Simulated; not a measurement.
# Au: structure types compared

2 trial structures of Au are relaxed, then compared.

Program: an electronic-structure code. Level of theory: DFT PBE, scalar-relativistic, plane waves, PAW. These are calculated values, not measurements.

### Step 1. The structure to begin with

The structure is tetragonal, space group I4/mmm (No. 139). The conventional cell has a = 2.917 Å, b = 2.917 Å, c = 4.438 Å, α = 90.00°, β = 90.00°, γ = 90.00°. Au (site symmetry 4/mmm) has 12 Au at 2.92 to 3.03 Å as nearest neighbours.

Coordinates:

```
Au
1.0
    -1.45848    1.45848    2.21886
     1.45848   -1.45848    2.21886
     1.45848    1.45848   -2.21886
Au
1
Direct
  0.00000 0.00000 0.00000
```

This is candidate A: indium (bct) type (I4/mmm, No. 139).

### Step 2. Probe: one point at the start (candidate A)

The input, input.yaml:

```yaml
crystal:
  lattice:
    - [-1.4584792887, 1.4584792887, 2.2188634728]
    - [1.4584792887, -1.4584792887, 2.2188634728]
    - [1.4584792887, 1.4584792887, -2.2188634728]
  atoms:
    - { symbol: Au, position: [0.0, 0.0, 0.0] }
basis:
  ecutwfc: 420
kpoints:
  mp_grid: { grid: [8, 8, 8] }
hamiltonian:
  xc: pbe
scf:
  occupations: { method: gaussian, width: 0.1 }
  lower_state_search: "off"
output:
  forces: true
  stress: true
  eigenvalues: true
```

The log of the run (excerpt; [...] marks lines left out):

```text
Warning: RAYON_NUM_THREADS=1 ignored (pool sized by the plan → 1); use --threads N
[...]
Pseudopotentials: kind: paw
Pseudopotential: Au, paw, valence charge 19, recommended cutoff 420 eV (normal), Au.paw
Functional definition: PBE
[...]
Crystal: 1 atoms, lattice volume = 18.880 Å³
Basis set: ecut = 420 eV, 355 PW (Γ), exchange–correlation on 48×48×48 points (8 copies of the dense FFT grid, shifted against one another)
Bands: 14, of which v1, the nominal top of the filled ones, is band 10 counted from 1 (9 counted from 0)
Symmetry: 16 space group operations
Space group: I4/mmm (ITA 139), of the structure as read, at distance tolerance 2.7e-5 Å
k-points: 59 of 512
[...]
SCF converged after 6 iterations
Free energy (F): -13149.286745 eV
[...]
E sigma→0 (E₀):  -13149.285891 eV
Entropy (-TS):   -0.001708 eV (-1.708 meV/atom)
Fermi energy:    17.959102 eV
[...]
--- Forces (eV/Å), atoms counted from 1 ---
  atom   1  Au    -0.00000000     0.00000000     0.00000000
[...]
--- Stress (GPa, compression-positive) ---
       -5.796836       0.000000       0.000000
        0.000000      -5.796836      -0.000000
        0.000000      -0.000000      -4.668365
  P = ⅓ Tr σ = -5.4207 GPa (-54.207 kbar)
--- Band table (eV; the first three rows and the last of 59) ---
  k-point 0: bands = ["-87.1435", "-38.5294", "-38.5294", "-38.5074", "9.1191", "13.3856", "13.9917", "13.9917", "14.7188", "15.3269", "32.5932", "35.3464", "36.2323", "36.2323"]
[...]
```

Wall time 0.89 s (1 thread of an x86-64 CPU, shared host); peak memory 0.33 GiB.

From the probe: pressure -5.4 GPa, largest force 0.00 eV/Å, gap on this mesh none (metal). With stress or forces this large, a rough relaxation on a coarse mesh goes ahead of the careful one.

### Step 3. Coarse relaxation (candidate A)

Edit input.yaml of step 2 so:

```diff
@@ -20 +20,6 @@
   eigenvalues: true
+relax:
+  adjacent_minimum: "off"
+  f_tol: 0.04
+  max_steps: 70
+  cell: { stress_tol: 0.4 }
```

The log of the run:

```text
Warning: RAYON_NUM_THREADS=1 ignored (pool sized by the plan → 1); use --threads N
Engine: dft, x86_64-unknown-linux-gnu
Pseudopotentials: kind: paw
Pseudopotential: Au, paw, valence charge 19, recommended cutoff 420 eV (normal), Au.paw
Functional definition: PBE
  parameter kappa = 0.804
  parameter beta = 0.06672455060314922
  exchange = pbe_x(kappa = kappa, mu = beta*pi^2/3)
  correlation = pbe_c(beta = beta)
Crystal: 1 atoms, lattice volume = 18.880 Å³
Basis set: ecut = 420 eV, 355 PW (Γ), exchange–correlation on 48×48×48 points (8 copies of the dense FFT grid, shifted against one another)
Bands: 14, of which v1, the nominal top of the filled ones, is band 10 counted from 1 (9 counted from 0)
Symmetry: 16 space group operations
Space group: I4/mmm (ITA 139), of the structure as read, at distance tolerance 2.7e-5 Å
k-points: 59 of 512
Non-local potential: Au, projectors of the file, l = 0: 3, l = 1: 2, l = 2: 2, l = 3: 1
PAW form: soft (Blöchl's): semilocal exchange-correlation on the pseudo side does not see the compensation charge
PAW one-centre angular grid: Au, 590 points (default); XC on 64 Gauss nodes
Initial density: superposition of atomic densities (neutral atoms: chi_scale 0, normalization atom), corrected by the library's trained network
Initial wavefunctions: pseudopotential atomic-orbital guess
Functional: x = pbe(κ = 0.804, μ = 0.2195149727645171), c = pbe(β = 0.06672455060314922)
SCF iter   1: F=—  HF=-13149.286394 eV  |F-HF|=—  |Δ(HF+E_count)|=         —  Δρ=2.66e-3  dr2=3.45e-4  ethr=1.77e-3  ⟨swp⟩=4.8  Hψ=4174  notcnv=0
preconditioner: auto → none  [metal: Δε(μ)=0.076 eV  Ē_g=15.027 eV  σ=0.100 eV  W_gap=0.41  n_scr=8 (ndim 8)  ℏωp=28.3 eV  f_vac=0.000  D(μ)=0.34/eV (n_scr^D=0)  sad-step TF]
SCF iter   2: F=—  HF=-13149.286701 eV  |F-HF|=—  |Δ(HF+E_count)|=   3.07e-4  Δρ=1.44e-3  dr2=1.08e-4  ethr=1.82e-6  ⟨swp⟩=2.2  Hψ=1650  notcnv=0
SCF iter   3: F=—  HF=-13149.286745 eV  |F-HF|=—  |Δ(HF+E_count)|=   4.43e-5  Δρ=1.19e-4  dr2=1.96e-6  ethr=5.66e-7  ⟨swp⟩=2.4  Hψ=1268  notcnv=0
SCF iter   4: F=—  HF=-13149.286745 eV  |F-HF|=—  |Δ(HF+E_count)|=   8.14e-8  Δρ=4.82e-5  dr2=3.75e-7  ethr=1.03e-8  ⟨swp⟩=2.6  Hψ=1325  notcnv=0
iter 5 did not close the SCF: its close was put off for the readings that it lacked (scf_convergence_deferred on its scf_iter line)
SCF iter   5: F=-13149.286745 eV  HF=-13149.286745 eV  |F-HF|=2.20e-8  |Δ(HF+E_count)|=   1.31e-8  Δρ=1.73e-5  dr2=4.34e-8  ethr=1.97e-9  ⟨swp⟩=2.0  Hψ=1121  notcnv=0
SCF iter   6: F=-13149.286745 eV  HF=-13149.286745 eV  |F-HF|=4.37e-10  |Δ(HF+E_count)|=   1.66e-9  Δρ=3.20e-6  dr2=1.10e-9  ethr=2.29e-10  ⟨swp⟩=3.4  Hψ=3038  notcnv=0
SCF 1 converged in 6 iterations: F = -13149.286745 eV  dr2 = 1.10e-9
relax step   1: F+E_penalty+E_count = -13149.28674530 eV  Δ(F+E_penalty+E_count) = +0.000e0 eV  max|allowed force component| = 0.000e0 eV/Å  Δτ_max = 0.0000 Å  P = -5.421 GPa  Ω = 18.880 Å³  (6 SCF iters, dr2 threshold 1.00e-7 eV, accepted)
Crystal: 1 atoms, lattice volume = 16.956 Å³
Basis set: ecut = 420 eV, 339 PW (Γ), exchange–correlation on 48×48×48 points (8 copies of the dense FFT grid, shifted against one another)
Initial density: handed on by an earlier stage of this run
Initial wavefunctions: those handed on with the density
iter 1 solved again at ethr=4.90e-5 eV; its pass at ethr=3.10e-3 eV (dr2=9.31e-3 eV) is discarded
SCF iter   1: F=—  HF=-13149.271374 eV  |F-HF|=—  |Δ(HF+E_count)|=         —  Δρ=7.44e-3  dr2=9.34e-3  ethr=4.90e-5  ⟨swp⟩=1.0  Hψ=5871  notcnv=0
preconditioner: auto → none  [insulator: Δε(μ)=0.134 eV  Ē_g=16.062 eV  σ=0.100 eV  W_gap=0.53  n_scr=8 (ndim 8)  ℏωp=29.9 eV  f_vac=0.000  D(μ)=0.38/eV (n_scr^D=0)  ε∞_Penn≈4.5]
SCF iter   2: F=—  HF=-13149.268964 eV  |F-HF|=—  |Δ(HF+E_count)|=   2.41e-3  Δρ=3.16e-3  dr2=6.87e-4  ethr=4.90e-5  ⟨swp⟩=2.0  Hψ=1110  notcnv=0
SCF iter   3: F=—  HF=-13149.268787 eV  |F-HF|=—  |Δ(HF+E_count)|=   1.77e-4  Δρ=1.29e-3  dr2=1.21e-4  ethr=3.62e-6  ⟨swp⟩=2.7  Hψ=1378  notcnv=0
SCF iter   4: F=—  HF=-13149.268775 eV  |F-HF|=—  |Δ(HF+E_count)|=   1.22e-5  Δρ=3.08e-4  dr2=6.19e-6  ethr=6.37e-7  ⟨swp⟩=1.0  Hψ=826  notcnv=0
SCF iter   5: F=—  HF=-13149.268755 eV  |F-HF|=—  |Δ(HF+E_count)|=   1.96e-5  Δρ=3.76e-5  dr2=7.22e-8  ethr=5.26e-10  ⟨swp⟩=2.9  Hψ=3282  notcnv=0
SCF iter   6: F=-13149.268755 eV  HF=-13149.268755 eV  |F-HF|=3.09e-11  |Δ(HF+E_count)|=   2.25e-8  Δρ=1.98e-6  dr2=3.08e-10  ethr=3.80e-10  ⟨swp⟩=1.7  Hψ=2478  notcnv=0
SCF 2 converged in 6 iterations: F = -13149.268755 eV  dr2 = 3.08e-10
relax step   2: F+E_penalty+E_count = -13149.26875550 eV  Δ(F+E_penalty+E_count) = +1.799e-2 eV  max|allowed force component| = 0.000e0 eV/Å  Δτ_max = 0.0000 Å  P = +10.508 GPa  Ω = 16.956 Å³  energy of the carried Pulay correction = +6.101e-4 eV  (6 SCF iters, dr2 threshold 1.00e-7 eV, rejected (line search))
Crystal: 1 atoms, lattice volume = 18.175 Å³
Basis set: ecut = 420 eV, 347 PW (Γ), exchange–correlation on 48×48×48 points (8 copies of the dense FFT grid, shifted against one another)
iter 1 solved again at ethr=2.14e-5 eV; its pass at ethr=3.10e-3 eV (dr2=4.06e-3 eV) is discarded
SCF iter   1: F=—  HF=-13149.302899 eV  |F-HF|=—  |Δ(HF+E_count)|=         —  Δρ=4.65e-3  dr2=4.16e-3  ethr=2.14e-5  ⟨swp⟩=1.0  Hψ=6040  notcnv=0
preconditioner: auto → none  [metal: Δε(μ)=0.128 eV  Ē_g=15.426 eV  σ=0.100 eV  W_gap=0.48  n_scr=8 (ndim 8)  ℏωp=28.9 eV  f_vac=0.000  D(μ)=0.35/eV (n_scr^D=0)]
SCF iter   2: F=—  HF=-13149.301882 eV  |F-HF|=—  |Δ(HF+E_count)|=   1.02e-3  Δρ=2.13e-3  dr2=3.58e-4  ethr=2.14e-5  ⟨swp⟩=2.0  Hψ=1111  notcnv=0
SCF iter   3: F=—  HF=-13149.301787 eV  |F-HF|=—  |Δ(HF+E_count)|=   9.54e-5  Δρ=8.49e-4  dr2=6.33e-5  ethr=1.89e-6  ⟨swp⟩=2.8  Hψ=1401  notcnv=0
SCF iter   4: F=—  HF=-13149.301782 eV  |F-HF|=—  |Δ(HF+E_count)|=   4.66e-6  Δρ=2.14e-4  dr2=3.63e-6  ethr=3.33e-7  ⟨swp⟩=1.0  Hψ=826  notcnv=0
SCF iter   5: F=—  HF=-13149.301774 eV  |F-HF|=—  |Δ(HF+E_count)|=   7.83e-6  Δρ=2.68e-5  dr2=4.52e-8  ethr=1.91e-8  ⟨swp⟩=3.0  Hψ=1338  notcnv=0
SCF iter   6: F=—  HF=-13149.301775 eV  |F-HF|=—  |Δ(HF+E_count)|=   6.93e-7  Δρ=1.60e-6  dr2=2.70e-10  ethr=3.37e-12  ⟨swp⟩=2.9  Hψ=3190  notcnv=0
SCF iter   7: F=-13149.301775 eV  HF=-13149.301775 eV  |F-HF|=3.64e-12  |Δ(HF+E_count)|=  5.46e-12  Δρ=1.11e-7  dr2=8.19e-13  ethr=1.42e-12  ⟨swp⟩=1.0  Hψ=2451  notcnv=0
SCF 3 converged in 7 iterations: F = -13149.301775 eV  dr2 = 8.19e-13
relax step   3: F+E_penalty+E_count = -13149.30177482 eV  Δ(F+E_penalty+E_count) = -1.503e-2 eV  max|allowed force component| = 0.000e0 eV/Å  Δτ_max = 0.0000 Å  P = -0.871 GPa  Ω = 18.175 Å³  energy of the carried Pulay correction = +2.176e-4 eV  (7 SCF iters, accepted)
Crystal: 1 atoms, lattice volume = 18.037 Å³
iter 1 solved again at ethr=5.37e-7 eV; its pass at ethr=3.10e-3 eV (dr2=1.02e-4 eV) is discarded
SCF iter   1: F=—  HF=-13149.302359 eV  |F-HF|=—  |Δ(HF+E_count)|=         —  Δρ=7.08e-4  dr2=6.96e-5  ethr=5.37e-7  ⟨swp⟩=2.4  Hψ=5675  notcnv=0
preconditioner: auto → none  [metal: Δε(μ)=0.119 eV  Ē_g=15.471 eV  σ=0.100 eV  W_gap=0.49  n_scr=8 (ndim 8)  ℏωp=29.0 eV  f_vac=0.000  D(μ)=0.38/eV (n_scr^D=0)]
SCF iter   2: F=—  HF=-13149.302344 eV  |F-HF|=—  |Δ(HF+E_count)|=   1.47e-5  Δρ=3.12e-4  dr2=6.32e-6  ethr=3.67e-7  ⟨swp⟩=2.0  Hψ=1121  notcnv=0
SCF iter   3: F=—  HF=-13149.302343 eV  |F-HF|=—  |Δ(HF+E_count)|=   1.57e-6  Δρ=1.40e-4  dr2=1.10e-6  ethr=3.33e-8  ⟨swp⟩=2.6  Hψ=1335  notcnv=0
SCF iter   4: F=-13149.302343 eV  HF=-13149.302343 eV  |F-HF|=1.25e-9  |Δ(HF+E_count)|=   2.72e-8  Δρ=4.30e-5  dr2=9.75e-8  ethr=5.26e-10  ⟨swp⟩=3.1  Hψ=3062  notcnv=0
SCF 4 converged in 4 iterations: F = -13149.302343 eV  dr2 = 9.75e-8
relax step   4: F+E_penalty+E_count = -13149.30234267 eV  Δ(F+E_penalty+E_count) = -5.679e-4 eV  max|allowed force component| = 0.000e0 eV/Å  Δτ_max = 0.0000 Å  P = +0.176 GPa  Ω = 18.037 Å³  energy of the carried Pulay correction = +2.621e-4 eV  (4 SCF iters, dr2 threshold 1.00e-7 eV, accepted)
Crystal: 1 atoms, lattice volume = 18.058 Å³
iter 1 solved again at ethr=5.37e-7 eV; its pass at ethr=3.10e-3 eV (dr2=1.02e-4 eV) is discarded
SCF iter   1: F=—  HF=-13149.302492 eV  |F-HF|=—  |Δ(HF+E_count)|=         —  Δρ=4.98e-4  dr2=1.05e-5  ethr=5.37e-7  ⟨swp⟩=2.8  Hψ=5846  notcnv=0
preconditioner: auto → none  [metal: Δε(μ)=0.092 eV  Ē_g=15.469 eV  σ=0.100 eV  W_gap=0.41  n_scr=8 (ndim 8)  ℏωp=29.0 eV  f_vac=0.000  D(μ)=0.42/eV (n_scr^D=0)]
SCF iter   2: F=—  HF=-13149.302493 eV  |F-HF|=—  |Δ(HF+E_count)|=   8.94e-7  Δρ=2.37e-4  dr2=2.02e-6  ethr=5.52e-8  ⟨swp⟩=1.3  Hψ=900  notcnv=0
SCF iter   3: F=-13149.302493 eV  HF=-13149.302493 eV  |F-HF|=9.70e-10  |Δ(HF+E_count)|=   1.89e-7  Δρ=1.83e-5  dr2=1.87e-8  ethr=5.26e-10  ⟨swp⟩=3.5  Hψ=3521  notcnv=0
SCF 5 converged in 3 iterations: F = -13149.302493 eV  dr2 = 1.87e-8
relax step   5: F+E_penalty+E_count = -13149.30249333 eV  Δ(F+E_penalty+E_count) = -1.507e-4 eV  max|allowed force component| = 0.000e0 eV/Å  Δτ_max = 0.0000 Å  P = +0.034 GPa  Ω = 18.058 Å³  energy of the carried Pulay correction = +2.577e-4 eV  (3 SCF iters, dr2 threshold 1.00e-7 eV, accepted)
Initial wavefunctions: pseudopotential atomic-orbital guess (no wavefunctions were taken with the density)
iter 1 solved again at ethr=3.14e-9 eV; its pass at ethr=3.10e-3 eV (dr2=5.97e-7 eV) is discarded
SCF iter   1: F=—  HF=-13149.302213 eV  |F-HF|=—  |Δ(HF+E_count)|=         —  Δρ=1.19e-4  dr2=4.11e-7  ethr=3.14e-9  ⟨swp⟩=3.9  Hψ=6868  notcnv=0
SCF iter   2: F=—  HF=-13149.302213 eV  |F-HF|=—  |Δ(HF+E_count)|=   4.75e-7  Δρ=5.58e-5  dr2=8.63e-8  ethr=2.16e-9  ⟨swp⟩=2.0  Hψ=1387  notcnv=0
SCF iter   3: F=—  HF=-13149.302213 eV  |F-HF|=—  |Δ(HF+E_count)|=   9.13e-8  Δρ=1.14e-5  dr2=1.86e-8  ethr=4.54e-10  ⟨swp⟩=2.2  Hψ=1176  notcnv=0
SCF iter   4: F=-13149.302213 eV  HF=-13149.302213 eV  |F-HF|=6.48e-10  |Δ(HF+E_count)|=   3.25e-9  Δρ=3.06e-6  dr2=3.54e-10  ethr=3.37e-12  ⟨swp⟩=3.2  Hψ=3202  notcnv=0
SCF 6 converged in 4 iterations: F = -13149.302213 eV  dr2 = 3.54e-10
relax step   6: F+E_penalty+E_count = -13149.30221327 eV  Δ(F+E_penalty+E_count) = +2.801e-4 eV  max|allowed force component| = 0.000e0 eV/Å  Δτ_max = 0.0000 Å  P = +0.039 GPa  Ω = 18.058 Å³  stress off target by 9.64e-2 GPa  SCF on the basis re-selected at this cell (its energy is not comparable with the rows above)  (4 SCF iters)
basis re-selected at this cell: Δ(F+E_penalty+E_count) = +2.801e-4 eV, ΔP = +0.005 GPa vs the last step (what re-selecting the basis moved, of the pressure what is left beyond the Pulay correction that the steps carried, after the strain that the cell walked since its last selection, with what the two solves' SCF thresholds leave and, on support functions, any second-order correction that the steps lacked; it is no measure of the basis error at this ecutwfc). This SCF's stress stands 9.64e-2 GPa from its target on what of the cell is left free (relax.cell.stress_tol is 4.00e-1 GPa) and its largest allowed force component is 0.00e0 eV/Å (relax.f_tol is 4.00e-2 eV/Å): within both
SCF converged after 4 iterations
Free energy (F): -13149.302213 eV
Harris-Foulkes:  -13149.302213 eV  (|F-HF|=6.48e-10)
Internal energy: -13149.300127 eV  (E = F + TS)
E sigma→0 (E₀):  -13149.301170 eV
Entropy (-TS):   -0.002087 eV (-2.087 meV/atom)
Fermi energy:    19.138962 eV
--- Per-component energies (eV) ---
  E_band       = -231.817300
  E_kinetic    = 604.131648
  E_local      = -1791.278529  (includes V_loc(G=0)·N_el)
  E_nonlocal   = 74.344024
  E_hartree    = 758.678152
  E_xc         = -227.656182
  E_vxc        = -274.748113  (∫ρ·V_xc dr)
  E_paw        = -9706.751082  (= ΣΔE_a)
  E_vpaw       = -361.623815  (= ΣTr[D̂ρ^β])
  E_aug_tail   = 0.001408  (compensation charges beyond the density's cutoff)
  E_ewald      = -2860.769566
  E_smearing   = -0.002087  (= −TS)
  E_closure    = -0.000000  (closes the sum)
  Σ components = -13149.302213   (vs F -13149.302213, Δ=0.00e0)
--- Forces (eV/Å), atoms counted from 1 ---
  atom   1  Au    -0.00000000    -0.00000000     0.00000000
  max |Σ_I F_I| component: 3.45e-30 eV/Å
--- Stress (GPa, compression-positive) ---
        0.011018       0.000000       0.000000
        0.000000       0.011018      -0.000000
        0.000000      -0.000000       0.096415
  P = ⅓ Tr σ = 0.0395 GPa (0.395 kbar)
--- Band table (eV; the first three rows and the last of 59) ---
  k-point 0: bands = ["-86.1644", "-37.5373", "-37.5373", "-37.5172", "9.8161", "14.1655", "14.9913", "14.9913", "15.6056", "16.4540", "33.7476", "36.4244", "37.7309", "37.7309"]
  k-point 1: bands = ["-86.1624", "-37.5643", "-37.5530", "-37.5247", "10.5409", "14.5390", "14.6289", "15.2058", "15.6711", "16.2135", "34.4351", "35.7657", "35.9998", "36.8877"]
  k-point 2: bands = ["-86.1575", "-37.6281", "-37.5908", "-37.5429", "12.2840", "13.8412", "15.4972", "15.5901", "15.8274", "16.3922", "32.9504", "33.6199", "34.6205", "35.9144"]
  k-point 58: bands = ["-86.1558", "-37.6653", "-37.5847", "-37.5847", "12.4139", "12.7505", "17.1569", "17.3947", "17.3947", "19.3420", "23.1033", "30.0187", "30.0187", "36.6280"]
--- Relaxed structure (5 steps of the walk, 4 accepted, 1 SCFs on fresh bases) ---
  F+E_penalty+E_count = -13149.30221327 eV   max|allowed force component| = 0.000e0 eV/Å   (the final SCF, on the basis selected at the relaxed cell)
  cell:  # Å, volume = 18.0583 Å³
    - [-1.4276643351467617, 1.4276643351467617, 2.2149538279217005]
    - [1.4276643351467617, -1.4276643351467617, 2.2149538279217005]
    - [1.4276643351467617, 1.4276643351467617, -2.2149538279217005]
  atoms:
    - { symbol: Au, position: [0.0, 0.0, 0.0] }
```

It took 5 s on 1 thread of an x86-64 CPU, shared host; peak memory 0.35 GiB.

Relaxation path:

| step | energy from step 1 (eV/cell) | largest force component (eV/Å) | pressure (GPa) | volume (Å³) |
| --- | --- | --- | --- | --- |
| 1 | 0.0000 | 0.0000 | -5.42 | 18.88 |
| 2 | 0.0180 | 0.0000 | 10.51 | 16.96 |
| 3 | -0.0150 | 0.0000 | -0.87 | 18.17 |
| 4 | -0.0156 | 0.0000 | 0.18 | 18.04 |
| 5 | -0.0157 | 0.0000 | 0.03 | 18.06 |
| 6 | -0.0155 | 0.0000 | 0.04 | 18.06 |

Step 1 is the start. Step 6 repeats the geometry before it on a plane-wave basis chosen anew for that cell, so its energy need not be comparable with the rows above. The walk judges its steps with a correction for the finite basis (Pulay term) that this column leaves out, so accepted steps can climb here and lower ones be refused.

Lengths and angles in the start's conventional setting:

|  | before | after | change |
| --- | --- | --- | --- |
| a (Å) | 2.917 | 2.855 | -2.1 % |
| b (Å) | 2.917 | 2.855 | -2.1 % |
| c (Å) | 4.438 | 4.430 | -0.2 % |
| volume (Å³/atom) | 18.88 | 18.06 | -4.3 % |
| shortest distance (Å) | 2.917 | 2.855 | -2.1 % |
| space group (0.01 Å) | I4/mmm | I4/mmm | same |

Forces and stress were held to the start's 16 operations: a distortion of lower symmetry was not tested.

[end of part 1 of 4]
